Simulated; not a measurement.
# HfScN3: one candidate of a structure search

Where does this trial cell of HfScN3 go when cell and atoms are let free?

Program: an electronic-structure code. Level of theory: DFT PBE, scalar-relativistic, plane waves, PAW. These are calculated values, not measurements.

## (1) The structure to begin with

It takes space group P4mm (No. 99, tetragonal). Conventional cell: a = 3.809 Å, b = 3.809 Å, c = 3.873 Å, α = 90.00°, β = 90.00°, γ = 90.00°. Hf (site symmetry 4mm) is surrounded by 12 N at 2.66 to 2.78 Å. Sc (site symmetry 4mm) has 6 N at 1.77 to 2.11 Å in its first shell of neighbours. N (site symmetry 4mm) has 2 Sc at 1.77 to 2.11 Å in its first shell of neighbours. N (site symmetry 2mm) is surrounded by 2 Sc at 1.91 Å and 4 Hf at 2.66 to 2.78 Å.

Structure file:

```xyz
5
Lattice="3.8088 0.0000 0.0000 0.0000 3.8088 0.0000 0.0000 0.0000 3.8727" Properties=species:S:1:pos:R:3 pbc="T T T"
Hf    0.0000    0.0000    0.0697
Sc    1.9044    1.9044    1.9364
N     1.9044    1.9044    0.1704
N     1.9044    0.0000    2.0913
N     0.0000    1.9044    2.0913
```

Recipe of the guess: species swapped into a database cell of KNbO3 (P4mm, No. 99), with Hf on the K sites, Sc on the Nb sites and N on the O sites. Its size is a rough estimate.

## (2) A first look at the guess

Input file input.yaml:

```yaml
crystal:
  lattice:
    - [3.80884569, 0.0, 0.0]
    - [0.0, 3.80884569, 0.0]
    - [0.0, 0.0, 3.87270786]
  atoms:
    - { symbol: Hf, position: [0.0, 0.0, 0.018] }
    - { symbol: Sc, position: [0.5, 0.5, 0.5] }
    - { symbol: "N", position: [0.5, 0.5, 0.044] }
    - { symbol: "N", position: [0.5, 0.0, 0.54000002] }
    - { symbol: "N", position: [0.0, 0.5, 0.54000002] }
basis:
  ecutwfc: 420
kpoints:
  mp_grid: { grid: [4, 4, 4] }
hamiltonian:
  xc: pbe
scf:
  occupations: { method: gaussian, width: 0.1 }
  lower_state_search: "off"
output:
  forces: true
  stress: true
  eigenvalues: true
```

Started as:

```console
> dft run input.yaml --threads 1 --pin off --max-ram 2560MiB --backend cpu --events-out ev --progress --plain --runs-dir out
```

Output (excerpt; [...] marks lines left out):

```text
Warning: RAYON_NUM_THREADS=1 ignored (pool sized by the plan → 1); use --threads N
[...]
Pseudopotentials: kind: paw
Pseudopotential: Hf, paw, valence charge 26, recommended cutoff 420 eV (normal), Hf.paw
Pseudopotential: Sc, paw, valence charge 11, recommended cutoff 420 eV (normal), Sc.paw
Pseudopotential: N, paw, valence charge 5, recommended cutoff 420 eV (normal), N.paw
Functional definition: PBE
[...]
Crystal: 5 atoms, lattice volume = 56.183 Å³
Basis set: ecut = 420 eV, 1093 PW (Γ), exchange–correlation on 54×54×54 points (8 copies of the dense FFT grid, shifted against one another)
Bands: 32, of which v1, the nominal top of the filled ones, is band 26 counted from 1 (25 counted from 0)
Symmetry: 8 space group operations
[...]
SCF converged after 7 iterations
Free energy (F): -19007.512173 eV
[...]
E sigma→0 (E₀):  -19007.508238 eV
Entropy (-TS):   -0.007870 eV (-1.574 meV/atom)
Fermi energy:    14.918475 eV
[...]
--- Forces (eV/Å), atoms counted from 1 ---
  atom   1  Hf    -0.00000000     0.00000000    -1.00336315
  atom   2  Sc     0.00000000     0.00000000     5.56215030
  atom   3  N     -0.00000000     0.00000000    -5.83174538
  atom   4  N      0.00000000    -0.00000000     0.63649463
  atom   5  N      0.00000000     0.00000000     0.63649463
[...]
--- Stress (GPa, compression-positive) ---
       18.395973       0.000000       0.000000
        0.000000      18.395973       0.000000
        0.000000       0.000000      21.001118
  P = ⅓ Tr σ = 19.2644 GPa (192.644 kbar)
--- Band table (eV; the first three rows and the last of 18) ---
[...]
```

Wall time 8.3 s (1 thread of Intel Xeon at 2.50GHz (Skylake/Cascade Lake), shared host); peak memory 0.38 GiB.

The probe gives pressure 19.3 GPa, largest force 5.83 eV/Å, gap on this mesh none (metal). A guess like this is first relaxed loosely on the coarse mesh.

## (3) Rough relaxation on the coarse mesh

input.yaml: that of step 2 with these lines changed.

```diff
@@ -24 +24,6 @@
   eigenvalues: true
+relax:
+  adjacent_minimum: "off"
+  f_tol: 0.04
+  max_steps: 70
+  cell: { stress_tol: 0.4 }
```

Started as:

```console
> dft run input.yaml --threads 1 --pin off --max-ram 2560MiB --backend cpu --events-out ev --progress --plain --runs-dir out
```

Output:

```text
Warning: RAYON_NUM_THREADS=1 ignored (pool sized by the plan → 1); use --threads N
Engine: dft, x86_64-unknown-linux-gnu
[... 5 set-up lines as earlier in the session ...]
  parameter kappa = 0.804
  parameter beta = 0.06672455060314922
  exchange = pbe_x(kappa = kappa, mu = beta*pi^2/3)
  correlation = pbe_c(beta = beta)
Crystal: 5 atoms, lattice volume = 56.183 Å³
Basis set: ecut = 420 eV, 1093 PW (Γ), exchange–correlation on 54×54×54 points (8 copies of the dense FFT grid, shifted against one another)
Bands: 32, of which v1, the nominal top of the filled ones, is band 26 counted from 1 (25 counted from 0)
[... 1 set-up line as earlier in the session ...]
Space group: P4mm (ITA 99), of the structure as read, at distance tolerance 3.8e-5 Å
k-points: 18 of 64 (time reversal used)
Non-local potential: Hf, projectors of the file, l = 0: 3, l = 1: 2, l = 2: 2, l = 3: 3
Non-local potential: Sc, projectors of the file, l = 0: 3, l = 1: 2, l = 2: 3, l = 3: 1
Non-local potential: N, projectors of the file, l = 0: 2, l = 1: 2, l = 2: 1
PAW form: soft (Blöchl's): semilocal exchange-correlation on the pseudo side does not see the compensation charge
PAW one-centre angular grid: Hf, 590 points (default); XC on 64 Gauss nodes
PAW one-centre angular grid: Sc, 590 points (default); XC on 64 Gauss nodes
PAW one-centre angular grid: N, 110 points (default); XC on 64 Gauss nodes
Initial density: superposition of atomic densities (neutral atoms: chi_scale 0, normalization atom), corrected by the library's trained network
Initial wavefunctions: pseudopotential atomic-orbital guess
Functional: x = pbe(κ = 0.804, μ = 0.2195149727645171), c = pbe(β = 0.06672455060314922)
SCF iter   1: F=—  HF=-19007.521745 eV  |F-HF|=—  |Δ(HF+E_count)|=         —  Δρ=1.50e-2  dr2=4.60e-2  ethr=1.77e-3  ⟨swp⟩=4.9  Hψ=1876  notcnv=0
preconditioner: auto → Resta (q_TF=auto, 2.693 Å⁻¹)  ε∞=5.4  [insulator: Δε(μ)=0.260 eV  Ē_g=16.362 eV  σ=0.100 eV  W_gap=0.51  n_scr=18 (ndim 8)  ℏωp=34.3 eV  f_vac=0.000  D(μ)=1.54/eV (n_scr^D=6)  ε∞_Penn≈5.4]
SCF iter   2: F=—  HF=-19007.514798 eV  |F-HF|=—  |Δ(HF+E_count)|=   6.95e-3  Δρ=7.88e-3  dr2=1.27e-2  ethr=8.84e-5  ⟨swp⟩=1.1  Hψ=721  notcnv=0  defer=1
SCF iter   3: F=—  HF=-19007.512113 eV  |F-HF|=—  |Δ(HF+E_count)|=   2.68e-3  Δρ=8.55e-4  dr2=3.48e-4  ethr=2.44e-5  ⟨swp⟩=2.1  Hψ=753  notcnv=0  defer=2
SCF iter   4: F=—  HF=-19007.512065 eV  |F-HF|=—  |Δ(HF+E_count)|=   4.84e-5  Δρ=3.50e-4  dr2=3.83e-5  ethr=6.69e-7  ⟨swp⟩=2.0  Hψ=1001  notcnv=0  defer=2
SCF iter   5: F=—  HF=-19007.512171 eV  |F-HF|=—  |Δ(HF+E_count)|=   1.07e-4  Δρ=1.52e-4  dr2=1.04e-5  ethr=7.37e-8  ⟨swp⟩=2.2  Hψ=925  notcnv=0  defer=2
SCF iter   6: F=—  HF=-19007.512173 eV  |F-HF|=—  |Δ(HF+E_count)|=   1.62e-6  Δρ=5.23e-5  dr2=1.25e-6  ethr=2.01e-8  ⟨swp⟩=2.0  Hψ=979  notcnv=0  defer=2
SCF iter   7: F=-19007.512173 eV  HF=-19007.512173 eV  |F-HF|=2.78e-8  |Δ(HF+E_count)|=   1.03e-7  Δρ=9.78e-6  dr2=5.15e-8  ethr=1.92e-10  ⟨swp⟩=6.4  Hψ=2646  notcnv=0
SCF 1 converged in 7 iterations: F = -19007.512173 eV  dr2 = 5.15e-8
relax step   1: F+E_penalty+E_count = -19007.51217305 eV  Δ(F+E_penalty+E_count) = +0.000e0 eV  max|allowed force component| = 5.832e0 eV/Å  Δτ_max = 0.0000 Å  P = +19.264 GPa  Ω = 56.183 Å³  (7 SCF iters, dr2 threshold 1.00e-7 eV, accepted)
[... from here on, the SCF cycles and remarks between the steps are left out ...]
relax step   2: F+E_penalty+E_count = -19008.53006732 eV  Δ(F+E_penalty+E_count) = -1.018e0 eV  max|allowed force component| = 2.621e0 eV/Å  Δτ_max = 0.1962 Å  P = +6.569 GPa  Ω = 59.682 Å³  energy of the carried Pulay correction = -1.100e-2 eV  (7 SCF iters, dr2 threshold 5.00e-7 eV, accepted)
relax step   3: F+E_penalty+E_count = -19009.31792267 eV  Δ(F+E_penalty+E_count) = -7.879e-1 eV  max|allowed force component| = 2.360e0 eV/Å  Δτ_max = 0.1964 Å  P = +3.776 GPa  Ω = 61.930 Å³  energy of the carried Pulay correction = -1.773e-2 eV  (7 SCF iters, dr2 threshold 5.00e-7 eV, accepted)
relax step   4: F+E_penalty+E_count = -19009.98133247 eV  Δ(F+E_penalty+E_count) = -6.634e-1 eV  max|allowed force component| = 2.103e0 eV/Å  Δτ_max = 0.1952 Å  P = +6.439 GPa  Ω = 63.582 Å³  energy of the carried Pulay correction = -2.251e-2 eV  (9 SCF iters, dr2 threshold 5.00e-7 eV, accepted)
relax step   5: F+E_penalty+E_count = -19010.60428530 eV  Δ(F+E_penalty+E_count) = -6.230e-1 eV  max|allowed force component| = 1.966e0 eV/Å  Δτ_max = 0.1008 Å  P = +1.871 GPa  Ω = 66.948 Å³  energy of the carried Pulay correction = -3.186e-2 eV  (8 SCF iters, dr2 threshold 5.00e-7 eV, accepted)
relax step   6: F+E_penalty+E_count = -19010.82490841 eV  Δ(F+E_penalty+E_count) = -2.206e-1 eV  max|allowed force component| = 1.130e0 eV/Å  Δτ_max = 0.0871 Å  P = -0.687 GPa  Ω = 69.532 Å³  energy of the carried Pulay correction = -3.871e-2 eV  (8 SCF iters, dr2 threshold 5.00e-7 eV, accepted)
relax step   7: F+E_penalty+E_count = -19010.93388007 eV  Δ(F+E_penalty+E_count) = -1.090e-1 eV  max|allowed force component| = 5.824e-1 eV/Å  Δτ_max = 0.0673 Å  P = +0.499 GPa  Ω = 67.868 Å³  energy of the carried Pulay correction = -3.433e-2 eV  (8 SCF iters, dr2 threshold 5.00e-7 eV, accepted)
relax step   8: F+E_penalty+E_count = -19010.93923176 eV  Δ(F+E_penalty+E_count) = -5.352e-3 eV  max|allowed force component| = 2.407e-1 eV/Å  Δτ_max = 0.0640 Å  P = +0.561 GPa  Ω = 68.572 Å³  energy of the carried Pulay correction = -3.620e-2 eV  (8 SCF iters, dr2 threshold 5.00e-7 eV, accepted)
relax step   9: F+E_penalty+E_count = -19010.94651263 eV  Δ(F+E_penalty+E_count) = -7.281e-3 eV  max|allowed force component| = 2.813e-1 eV/Å  Δτ_max = 0.0288 Å  P = +0.097 GPa  Ω = 68.203 Å³  energy of the carried Pulay correction = -3.522e-2 eV  (7 SCF iters, dr2 threshold 5.00e-7 eV, accepted)
relax step  10: F+E_penalty+E_count = -19010.94871789 eV  Δ(F+E_penalty+E_count) = -2.205e-3 eV  max|allowed force component| = 4.456e-2 eV/Å  Δτ_max = 0.0122 Å  P = -0.301 GPa  Ω = 68.431 Å³  energy of the carried Pulay correction = -3.582e-2 eV  (7 SCF iters, dr2 threshold 5.00e-7 eV, accepted)
relax step  11: F+E_penalty+E_count = -19010.94918692 eV  Δ(F+E_penalty+E_count) = -4.690e-4 eV  max|allowed force component| = 1.220e-2 eV/Å  Δτ_max = 0.0021 Å  P = +0.044 GPa  Ω = 68.328 Å³  energy of the carried Pulay correction = -3.555e-2 eV  (6 SCF iters, dr2 threshold 1.24e-7 eV, accepted)
relax step  12: F+E_penalty+E_count = -19011.08177366 eV  Δ(F+E_penalty+E_count) = -1.326e-1 eV  max|allowed force component| = 1.892e-2 eV/Å  Δτ_max = 0.0000 Å  P = +2.237 GPa  Ω = 68.328 Å³  stress off target by 4.14e0 GPa  SCF on the basis re-selected at this cell (its energy is not comparable with the rows above)  (8 SCF iters)
relax step  13: F+E_penalty+E_count = -19011.10528348 eV  Δ(F+E_penalty+E_count) = -2.351e-2 eV  max|allowed force component| = 1.414e-1 eV/Å  Δτ_max = 0.0162 Å  P = +0.654 GPa  Ω = 69.674 Å³  energy of the carried Pulay correction = -3.759e-3 eV  (8 SCF iters, dr2 threshold 5.00e-7 eV, accepted)
relax step  14: F+E_penalty+E_count = -19011.12854739 eV  Δ(F+E_penalty+E_count) = -2.326e-2 eV  max|allowed force component| = 3.001e-1 eV/Å  Δτ_max = 0.0260 Å  P = -0.207 GPa  Ω = 70.610 Å³  energy of the carried Pulay correction = -6.519e-3 eV  (9 SCF iters, dr2 threshold 5.00e-7 eV, accepted)
relax step  15: F+E_penalty+E_count = -19011.20116043 eV  Δ(F+E_penalty+E_count) = -7.261e-2 eV  max|allowed force component| = 3.571e-1 eV/Å  Δτ_max = 0.0475 Å  P = -1.047 GPa  Ω = 70.645 Å³  energy of the carried Pulay correction = -6.147e-3 eV  (11 SCF iters, dr2 threshold 5.00e-7 eV, accepted)
relax step  16: F+E_penalty+E_count = -19011.34035030 eV  Δ(F+E_penalty+E_count) = -1.392e-1 eV  max|allowed force component| = 1.604e-1 eV/Å  Δτ_max = 0.0638 Å  P = -1.733 GPa  Ω = 69.857 Å³  energy of the carried Pulay correction = -2.999e-3 eV  (10 SCF iters, dr2 threshold 5.00e-7 eV, accepted)
relax step  17: F+E_penalty+E_count = -19011.42964569 eV  Δ(F+E_penalty+E_count) = -8.930e-2 eV  max|allowed force component| = 1.374e-1 eV/Å  Δτ_max = 0.0727 Å  P = -0.128 GPa  Ω = 67.741 Å³  energy of the carried Pulay correction = +3.686e-3 eV  (10 SCF iters, dr2 threshold 5.00e-7 eV, accepted)
relax step  18: F+E_penalty+E_count = -19011.40401333 eV  Δ(F+E_penalty+E_count) = +2.563e-2 eV  max|allowed force component| = 5.593e-1 eV/Å  Δτ_max = 0.0363 Å  P = -3.677 GPa  Ω = 68.520 Å³  energy of the carried Pulay correction = +2.051e-3 eV  (11 SCF iters, dr2 threshold 5.00e-7 eV, rejected (line search))
relax step  19: F+E_penalty+E_count = -19011.45243294 eV  Δ(F+E_penalty+E_count) = -2.279e-2 eV  max|allowed force component| = 4.062e-1 eV/Å  Δτ_max = 0.0296 Å  P = +0.012 GPa  Ω = 66.906 Å³  energy of the carried Pulay correction = +6.024e-3 eV  (11 SCF iters, accepted)
relax step  20: F+E_penalty+E_count = -19011.52391324 eV  Δ(F+E_penalty+E_count) = -7.148e-2 eV  max|allowed force component| = 8.263e-1 eV/Å  Δτ_max = 0.0408 Å  P = -0.036 GPa  Ω = 65.267 Å³  energy of the carried Pulay correction = +9.899e-3 eV  (10 SCF iters, dr2 threshold 5.00e-7 eV, accepted)
relax step  21: F+E_penalty+E_count = -19011.55170915 eV  Δ(F+E_penalty+E_count) = -2.780e-2 eV  max|allowed force component| = 1.724e0 eV/Å  Δτ_max = 0.0649 Å  P = -0.501 GPa  Ω = 62.610 Å³  energy of the carried Pulay correction = +1.492e-2 eV  (10 SCF iters, dr2 threshold 5.00e-7 eV, accepted)
relax step  22: F+E_penalty+E_count = -19011.50300933 eV  Δ(F+E_penalty+E_count) = +4.870e-2 eV  max|allowed force component| = 1.306e0 eV/Å  Δτ_max = 0.0910 Å  P = +4.679 GPa  Ω = 59.746 Å³  energy of the carried Pulay correction = +1.806e-2 eV  (8 SCF iters, dr2 threshold 5.00e-7 eV, rejected (line search))
relax step  23: F+E_penalty+E_count = -19011.49008498 eV  Δ(F+E_penalty+E_count) = +6.162e-2 eV  max|allowed force component| = 2.253e0 eV/Å  Δτ_max = 0.0960 Å  P = +5.312 GPa  Ω = 61.919 Å³  energy of the carried Pulay correction = +1.568e-2 eV  (12 SCF iters, rejected (line search))
relax step  24: F+E_penalty+E_count = -19011.66964538 eV  Δ(F+E_penalty+E_count) = -1.179e-1 eV  max|allowed force component| = 1.622e-1 eV/Å  Δτ_max = 0.0403 Å  P = +1.224 GPa  Ω = 61.026 Å³  energy of the carried Pulay correction = +1.701e-2 eV  (11 SCF iters, accepted)
relax step  25: F+E_penalty+E_count = -19011.67406525 eV  Δ(F+E_penalty+E_count) = -4.420e-3 eV  max|allowed force component| = 2.159e-1 eV/Å  Δτ_max = 0.0171 Å  P = +0.888 GPa  Ω = 60.483 Å³  energy of the carried Pulay correction = +1.779e-2 eV  (6 SCF iters, dr2 threshold 5.00e-7 eV, accepted)
relax step  26: F+E_penalty+E_count = -19011.67483745 eV  Δ(F+E_penalty+E_count) = -7.722e-4 eV  max|allowed force component| = 4.658e-2 eV/Å  Δτ_max = 0.0114 Å  P = -1.354 GPa  Ω = 61.499 Å³  energy of the carried Pulay correction = +1.655e-2 eV  (6 SCF iters, dr2 threshold 5.00e-7 eV, accepted)
relax step  27: F+E_penalty+E_count = -19011.67755787 eV  Δ(F+E_penalty+E_count) = -2.720e-3 eV  max|allowed force component| = 3.172e-2 eV/Å  Δτ_max = 0.0041 Å  P = +0.011 GPa  Ω = 60.971 Å³  energy of the carried Pulay correction = +1.720e-2 eV  (5 SCF iters, dr2 threshold 5.00e-7 eV, accepted)
relax step  28: F+E_penalty+E_count = -19011.92728319 eV  Δ(F+E_penalty+E_count) = -2.497e-1 eV  max|allowed force component| = 3.703e-2 eV/Å  Δτ_max = 0.0000 Å  P = +3.812 GPa  Ω = 60.971 Å³  stress off target by 1.03e1 GPa  SCF on the basis re-selected at this cell (its energy is not comparable with the rows above)  (8 SCF iters)
relax step  29: F+E_penalty+E_count = -19011.97643424 eV  Δ(F+E_penalty+E_count) = -4.915e-2 eV  max|allowed force component| = 9.475e-2 eV/Å  Δτ_max = 0.0087 Å  P = +1.017 GPa  Ω = 61.742 Å³  energy of the carried Pulay correction = -2.642e-3 eV  (6 SCF iters, dr2 threshold 5.00e-7 eV, accepted)
relax step  30: F+E_penalty+E_count = -19011.97863266 eV  Δ(F+E_penalty+E_count) = -2.198e-3 eV  max|allowed force component| = 3.805e-2 eV/Å  Δτ_max = 0.0039 Å  P = -0.118 GPa  Ω = 61.966 Å³  energy of the carried Pulay correction = -3.406e-3 eV  (5 SCF iters, dr2 threshold 5.00e-7 eV, accepted)
relax step  31: F+E_penalty+E_count = -19011.98351062 eV  Δ(F+E_penalty+E_count) = -4.878e-3 eV  max|allowed force component| = 3.823e-2 eV/Å  Δτ_max = 0.0000 Å  P = -0.009 GPa  Ω = 61.966 Å³  stress off target by 5.79e-2 GPa  SCF on the basis re-selected at this cell (its energy is not comparable with the rows above)  (5 SCF iters)
basis re-selected at this cell: Δ(F+E_penalty+E_count) = -4.878e-3 eV, ΔP = +0.109 GPa vs the last step (what re-selecting the basis moved, of the pressure what is left beyond the Pulay correction that the steps carried, after the strain that the cell walked since its last selection, with what the two solves' SCF thresholds leave and, on support functions, any second-order correction that the steps lacked; it is no measure of the basis error at this ecutwfc). This SCF's stress stands 5.79e-2 GPa from its target on what of the cell is left free (relax.cell.stress_tol is 4.00e-1 GPa) and its largest allowed force component is 3.82e-2 eV/Å (relax.f_tol is 4.00e-2 eV/Å): within both
SCF converged after 5 iterations
Free energy (F): -19011.983511 eV
Harris-Foulkes:  -19011.983511 eV  (|F-HF|=3.56e-9)
Internal energy: -19011.978154 eV  (E = F + TS)
E sigma→0 (E₀):  -19011.980832 eV
Entropy (-TS):   -0.005356 eV (-1.071 meV/atom)
Fermi energy:    13.769447 eV
--- Per-component energies (eV) ---
  E_band       = -149.074200
  E_kinetic    = 1069.102769
  E_local      = -7738.866527  (includes V_loc(G=0)·N_el)
  E_nonlocal   = -1024.346073
  E_hartree    = 3456.711945
  E_xc         = -584.290657
  E_vxc        = -624.162829  (∫ρ·V_xc dr)
  E_paw        = -8261.427969  (= ΣΔE_a)
  E_vpaw       = 1255.772818  (= ΣTr[D̂ρ^β])
  E_aug_tail   = 0.000297  (compensation charges beyond the density's cutoff)
  E_ewald      = -5928.861939
  E_smearing   = -0.005356  (= −TS)
  E_closure    = 0.000000  (closes the sum)
  Σ components = -19011.983511   (vs F -19011.983511, Δ=0.00e0)
--- Forces (eV/Å), atoms counted from 1 ---
  atom   1  Hf    -0.00000000     0.00000000    -0.03657231
  atom   2  Sc    -0.00000000     0.00000000    -0.02014456
  atom   3  N      0.00000000     0.00000000     0.03823047
  atom   4  N      0.00000000     0.00000000     0.00923634
  atom   5  N      0.00000000    -0.00000000     0.00923634
  max |Σ_I F_I| component: 1.37e-5 eV/Å
--- Stress (GPa, compression-positive) ---
       -0.042965      -0.000000      -0.000000
       -0.000000      -0.042965       0.000000
       -0.000000       0.000000       0.057891
  P = ⅓ Tr σ = -0.0093 GPa (-0.093 kbar)
--- Band table (eV; the first three rows and the last of 18) ---
  k-point 0: bands = ["-48.2517", "-34.6620", "-17.0765", "-16.7169", "-16.7169", "-13.3747", "-13.3596", "-13.3596", "-2.1015", "0.8027", "1.4730", "1.8102", "1.8102", "1.8425", "1.8457", "1.8457", "1.8473", "2.4287", "8.1810", "8.9723", "8.9723", "10.1614", "11.8630", "12.5602", "12.5602", "14.3780", "14.3780", "14.4184", "15.6053", "17.3865", "17.6313", "18.3542"]
[... 3 lines left out ...]
--- Relaxed structure (28 steps of the walk, 25 accepted, 3 SCFs on fresh bases) ---
  F+E_penalty+E_count = -19011.98351062 eV   max|allowed force component| = 3.823e-2 eV/Å   (the final SCF, on the basis selected at the relaxed cell)
  cell:  # Å, volume = 61.9657 Å³
    - [3.2684465303810692, 2.877116911958801e-32, 3.233827545734867e-16]
    - [2.714317702461652e-32, 3.2684465303810692, 2.4134683544699547e-31]
    - [3.2880484990852774e-16, 2.453934505867855e-31, 5.800539713685275]
  atoms:
    - { symbol: Hf, position: [-2.340632221390478e-17, -9.597172823367844e-33, -0.10048504614299715] }
    - { symbol: Sc, position: [0.49999999999999994, 0.49999999999999994, 0.4135501402824333] }
    - { symbol: N, position: [0.49999999999999994, 0.49999999999999994, 0.05198586256184972] }
    - { symbol: N, position: [0.49999999999999994, 4.66206182462863e-33, 0.6384745416493574] }
    - { symbol: N, position: [1.9453310427066253e-17, 0.49999999999999994, 0.6384745416493574] }
```

Run time: 5.4 min. Hardware: 1 thread of Intel Xeon at 2.50GHz (Skylake/Cascade Lake), shared host; peak memory 0.41 GiB.

Relaxation path:

| step | E - E(step 1) (eV/cell) | largest force component (eV/Å) | pressure (GPa) | volume (Å³) |
| --- | --- | --- | --- | --- |
| 1 | 0.0000 | 5.8318 | 19.26 | 56.18 |
| 2 | -1.0179 | 2.6210 | 6.57 | 59.68 |
| 3 | -1.8057 | 2.3605 | 3.78 | 61.93 |
| 4 | -2.4692 | 2.1028 | 6.44 | 63.58 |
| 5 | -3.0921 | 1.9660 | 1.87 | 66.95 |
| 6 | -3.3127 | 1.1303 | -0.69 | 69.53 |
| 7 | -3.4217 | 0.5824 | 0.50 | 67.87 |
| 8 | -3.4271 | 0.2407 | 0.56 | 68.57 |
| 9 | -3.4343 | 0.2813 | 0.10 | 68.20 |
| 10 | -3.4365 | 0.0446 | -0.30 | 68.43 |
| 11 | -3.4370 | 0.0122 | 0.04 | 68.33 |
| 12 | -3.5696 | 0.0189 | 2.24 | 68.33 |
| 13 | -3.5931 | 0.1414 | 0.65 | 69.67 |
| 14 | -3.6164 | 0.3001 | -0.21 | 70.61 |
| 15 | -3.6890 | 0.3571 | -1.05 | 70.64 |
| 16 | -3.8282 | 0.1604 | -1.73 | 69.86 |
| 17 | -3.9175 | 0.1374 | -0.13 | 67.74 |
| 18 | -3.8918 | 0.5593 | -3.68 | 68.52 |
| 19 | -3.9403 | 0.4062 | 0.01 | 66.91 |
| 20 | -4.0117 | 0.8263 | -0.04 | 65.27 |
| 21 | -4.0395 | 1.7238 | -0.50 | 62.61 |
| 22 | -3.9908 | 1.3064 | 4.68 | 59.75 |
| 23 | -3.9779 | 2.2529 | 5.31 | 61.92 |
| 24 | -4.1575 | 0.1622 | 1.22 | 61.03 |
| 25 | -4.1619 | 0.2159 | 0.89 | 60.48 |
| 26 | -4.1627 | 0.0466 | -1.35 | 61.50 |
| 27 | -4.1654 | 0.0317 | 0.01 | 60.97 |
| 28 | -4.4151 | 0.0370 | 3.81 | 60.97 |
| 29 | -4.4643 | 0.0947 | 1.02 | 61.74 |
| 30 | -4.4665 | 0.0380 | -0.12 | 61.97 |
| 31 | -4.4713 | 0.0382 | -0.01 | 61.97 |

Step 1 is the start. Steps 12, 28, 31 each repeat the geometry before them on a plane-wave basis chosen anew, so the energy can jump there without any move. Steps 18, 22, 23 were tried and not accepted.

|  | before | after | change |
| --- | --- | --- | --- |
| a (Å) | 3.809 | 3.268 | -14.2 % |
| b (Å) | 3.809 | 3.268 | -14.2 % |
| c (Å) | 3.873 | 5.801 | +49.8 % |
| volume (Å³/atom) | 11.24 | 12.39 | +10.3 % |
| shortest distance (Å) | 1.766 | 2.091 | +18.4 % |
| space group (0.01 Å) | P4mm | P4mm | same |

The run keeps the 8 symmetry operations of the start, so it could not have lowered the symmetry.

(Part 1 of 3 ends here.)
